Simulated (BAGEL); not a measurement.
**HF/STO-3G (density fitting with qzvpp-jkfit) run of CrO3 (chromic anhydride)**

What is the energy change on altering one bond length of CrO3 (chromic anhydride) at HF/STO-3G (density fitting with qzvpp-jkfit)? 

Program for the calculation: BAGEL 1.2.2.

8 further runs of the same task are left out: 7 that didn't finish, 1 set aside as unsound or not needed.

## (1) The structure to begin with

The species is CrO3 (4 atoms), meant as a singlet with charge 0. SMILES: `[O]=[Cr](=[O])=[O]`. The shape comes from GFN2-xTB, which is rough for such elements, and wasn't checked as a minimum.

Bond lengths: O1–Cr2 1.558 Å, Cr2–O3 1.558 Å, Cr2–O4 1.558 Å. Angles: O1–Cr2–O3 112.0°, O1–Cr2–O4 111.9°, O3–Cr2–O4 112.0°.

## (2) The energy at HF/STO-3G (density fitting with qzvpp-jkfit)

The input, calc.json:

```json
{ "bagel" : [

{
  "title" : "molecule",
  "basis" : "sto-3g",
  "df_basis" : "qzvpp-jkfit",
  "angstrom" : true,
  "geometry" : [
    { "atom" : "O", "xyz" : [      -1.142520,      -0.593330,       0.760790 ] },
    { "atom" : "Cr", "xyz" : [       0.046860,       0.254560,       0.218400 ] },
    { "atom" : "O", "xyz" : [       1.374790,      -0.560010,       0.182860 ] },
    { "atom" : "O", "xyz" : [      -0.279120,       0.898790,      -1.162050 ] }
  ]
},

{ "title" : "hf" },

{ "title" : "print", "file" : "orbitals.molden", "orbitals" : true }

]}
```

On the command line:

```
$ BAGEL_NUM_THREADS=1 BAGEL calc.json > calc.out
```

What it wrote:

```text
* using 1 threads per process

  ===============================================================
  ===============================================================

  *** Geometry ***

  { "atom" : "O", "xyz" : [     -2.159050,     -1.121231,      1.437685 ] },
  { "atom" : "Cr", "xyz" : [      0.088553,      0.481049,      0.412716 ] },
  { "atom" : "O", "xyz" : [      2.597977,     -1.058266,      0.345555 ] },
  { "atom" : "O", "xyz" : [     -0.527460,      1.698467,     -2.195956 ] },

  Number of auxiliary basis functions:      495

  Since a DF basis is specified, we compute 2- and 3-index integrals:
    o Being stored without compression. Storage requirement is 0.004 GB

  Number of basis functions:       33
  Number of electrons      :       48

    * METHOD: MOLECULE                             0.67

  *** RHF ***

  === Nuclear Repulsion ===
   234.9661862786

      * DIIS with orbital gradients will be used.

  === RHF iteration (sto-3g) ===
      0      -1251.99588522          0.08492078           0.09
      1      -1241.79908043          0.21314536           0.09
      2      -1253.65159655          0.03236178           0.07
      3      -1253.70583169          0.02692631           0.10
      4      -1253.75565538          0.02013667           0.10
      5      -1253.80866647          0.00573249           0.08
      6      -1253.81253541          0.00220307           0.10
      7      -1253.81321333          0.00058985           0.05
      8      -1253.81351986          0.00022933           0.07
      9      -1253.81358173          0.00006982           0.06
     10      -1253.81358593          0.00004784           0.06
     11      -1253.81358948          0.00001997           0.10
     12      -1253.81359003          0.00001253           0.08
     13      -1253.81359010          0.00000853           0.09
     14      -1253.81359012          0.00000474           0.08
     15      -1253.81359013          0.00000240           0.11
     16      -1253.81359014          0.00000109           0.10
     17      -1253.81359014          0.00000067           0.07
     18      -1253.81359014          0.00000051           0.12
     19      -1253.81359014          0.00000035           0.12
     20      -1253.81359014          0.00000022           0.12
     21      -1253.81359014          0.00000016           0.14
     22      -1253.81359014          0.00000009           0.13
     23      -1253.81359014          0.00000011           0.16
     24      -1253.81359014          0.00000004           0.09
     25      -1253.81359014          0.00000003           0.05
     26      -1253.81359014          0.00000001           0.13
     27      -1253.81359014          0.00000001           0.11
    * SCF iteration converged.

    * Permanent dipole moment:
           (   -0.203745,    -1.108724,    -0.951204) a.u.

    * METHOD: HF                                   3.09

    * METHOD: PRINT                                0.00

  ===============================================================
```

It took 4.8 s on 1 thread of Intel Xeon at 2.50GHz (Skylake/Cascade Lake), shared host.

## (3) The distorted shape at the same level

The input, input.json:

```json
{ "bagel" : [

{
  "title" : "molecule",
  "basis" : "sto-3g",
  "df_basis" : "qzvpp-jkfit",
  "angstrom" : "true",
  "geometry" : [
    { "atom" : "O", "xyz" : [      -1.320900,      -0.720495,       0.842136 ] },
    { "atom" : "Cr", "xyz" : [       0.046860,       0.254560,       0.218400 ] },
    { "atom" : "O", "xyz" : [       1.374790,      -0.560010,       0.182860 ] },
    { "atom" : "O", "xyz" : [      -0.279120,       0.898790,      -1.162050 ] }
  ]
},

{
  "title" : "hf"
},

{
  "title" : "print",
  "file" : "orbitals.molden",
  "orbitals" : "true"
}

]}
```

On the command line:

```
$ BAGEL_NUM_THREADS=1 BAGEL input.json > input.out
```

What it wrote:

```text
* using 1 threads per process

  ===============================================================
  ===============================================================

  *** Geometry ***

  { "atom" : "O", "xyz" : [     -2.496139,     -1.361538,      1.591406 ] },
  { "atom" : "Cr", "xyz" : [      0.088553,      0.481049,      0.412716 ] },
  { "atom" : "O", "xyz" : [      2.597977,     -1.058266,      0.345555 ] },
  { "atom" : "O", "xyz" : [     -0.527460,      1.698467,     -2.195956 ] },

  Number of auxiliary basis functions:      495

  Since a DF basis is specified, we compute 2- and 3-index integrals:
    o Being stored without compression. Storage requirement is 0.004 GB

  Number of basis functions:       33
  Number of electrons      :       48

    * METHOD: MOLECULE                             0.44

  *** RHF ***

  === Nuclear Repulsion ===
   224.6053744127

      * DIIS with orbital gradients will be used.

  === RHF iteration (sto-3g) ===
      0      -1251.59761662          0.08664377           0.09
      1      -1238.89386327          0.20039273           0.05
      2      -1253.20764396          0.04904670           0.05
      3      -1253.34847813          0.04772322           0.07
      4      -1253.27783311          0.05059154           0.06
      5      -1253.37208161          0.04519068           0.06
      6      -1253.56902051          0.02796866           0.06
      7      -1253.68785446          0.00406241           0.06
      8      -1253.69974033          0.00283015           0.06
      9      -1253.71184615          0.00247308           0.08
     10      -1253.71511377          0.00234072           0.05
     11      -1253.71759377          0.00151258           0.05
     12      -1253.72091810          0.00111489           0.06
     13      -1253.72303403          0.00084934           0.07
     14      -1253.72413374          0.00057358           0.05
     15      -1253.72417349          0.00065833           0.06
     16      -1253.72427709          0.00061259           0.06
     17      -1253.72469041          0.00036974           0.06
     18      -1253.72491341          0.00019820           0.05
     19      -1253.72495911          0.00014901           0.05
     20      -1253.72498398          0.00012137           0.05
     21      -1253.72501386          0.00010196           0.05
     22      -1253.72503635          0.00008250           0.06
     23      -1253.72505767          0.00005988           0.07
     24      -1253.72506903          0.00005167           0.06
     25      -1253.72507238          0.00003182           0.07
     26      -1253.72507508          0.00002592           0.05
     27      -1253.72507592          0.00002499           0.04
     28      -1253.72507648          0.00001464           0.05
     29      -1253.72507659          0.00001242           0.06
     30      -1253.72507675          0.00000966           0.07
     31      -1253.72507678          0.00000791           0.05
     32      -1253.72507685          0.00000589           0.05
     33      -1253.72507684          0.00000490           0.06
     34      -1253.72507687          0.00000437           0.06
     35      -1253.72507690          0.00000381           0.05
     36      -1253.72507693          0.00000297           0.04
     37      -1253.72507695          0.00000265           0.06
     38      -1253.72507696          0.00000202           0.04
     39      -1253.72507697          0.00000189           0.06
     40      -1253.72507698          0.00000095           0.07
     41      -1253.72507698          0.00000071           0.06
     42      -1253.72507698          0.00000045           0.05
     43      -1253.72507698          0.00000039           0.05
     44      -1253.72507698          0.00000030           0.07
     45      -1253.72507698          0.00000031           0.06
     46      -1253.72507698          0.00000022           0.07
     47      -1253.72507698          0.00000018           0.05
     48      -1253.72507698          0.00000018           0.05
     49      -1253.72507698          0.00000010           0.07
     50      -1253.72507698          0.00000006           0.09
     51      -1253.72507698          0.00000006           0.05
     52      -1253.72507698          0.00000005           0.08
     53      -1253.72507698          0.00000003           0.08
     54      -1253.72507698          0.00000002           0.08
     55      -1253.72507698          0.00000002           0.05
     56      -1253.72507698          0.00000002           0.05
     57      -1253.72507698          0.00000001           0.06
     58      -1253.72507698          0.00000001           0.05
     59      -1253.72507698          0.00000001           0.06
    * SCF iteration converged.

    * Permanent dipole moment:
           (   -0.081663,    -1.063912,    -1.052559) a.u.

    * METHOD: HF                                   3.91

    * METHOD: PRINT                                0.00

  ===============================================================
```

Wall time 5.1 s (1 thread of Intel Xeon at 2.50GHz (Skylake/Cascade Lake), shared host).

## (4) Summary of results

Level: HF/STO-3G (density fitting with qzvpp-jkfit).

| quantity | value |
| --- | --- |
| first shape: total energy | -1253.81359 Eh |
| first shape: dipole moment | 3.75 D |
| first shape: HOMO energy | -8.54 eV |
| first shape: LUMO energy | 3.37 eV |
| first shape: HOMO–LUMO gap | 11.91 eV |
| distorted shape: total energy | -1253.72508 Eh |
| distorted shape: dipole moment | 3.81 D |
| distorted shape: HOMO energy | -7.63 eV |
| distorted shape: LUMO energy | 3.84 eV |
| distorted shape: HOMO–LUMO gap | 11.47 eV |
| energy change with the O1–Cr2 bond stretched from 1.558 to 1.792 Å | 2.409 eV |

With the O1–Cr2 bond stretched from 1.558 to 1.792 Å the energy rises by 2.41 eV (232 kJ/mol). The first shape isn't relaxed at this level, so the change isn't measured from a minimum. The minimal basis adds a large error of its own.
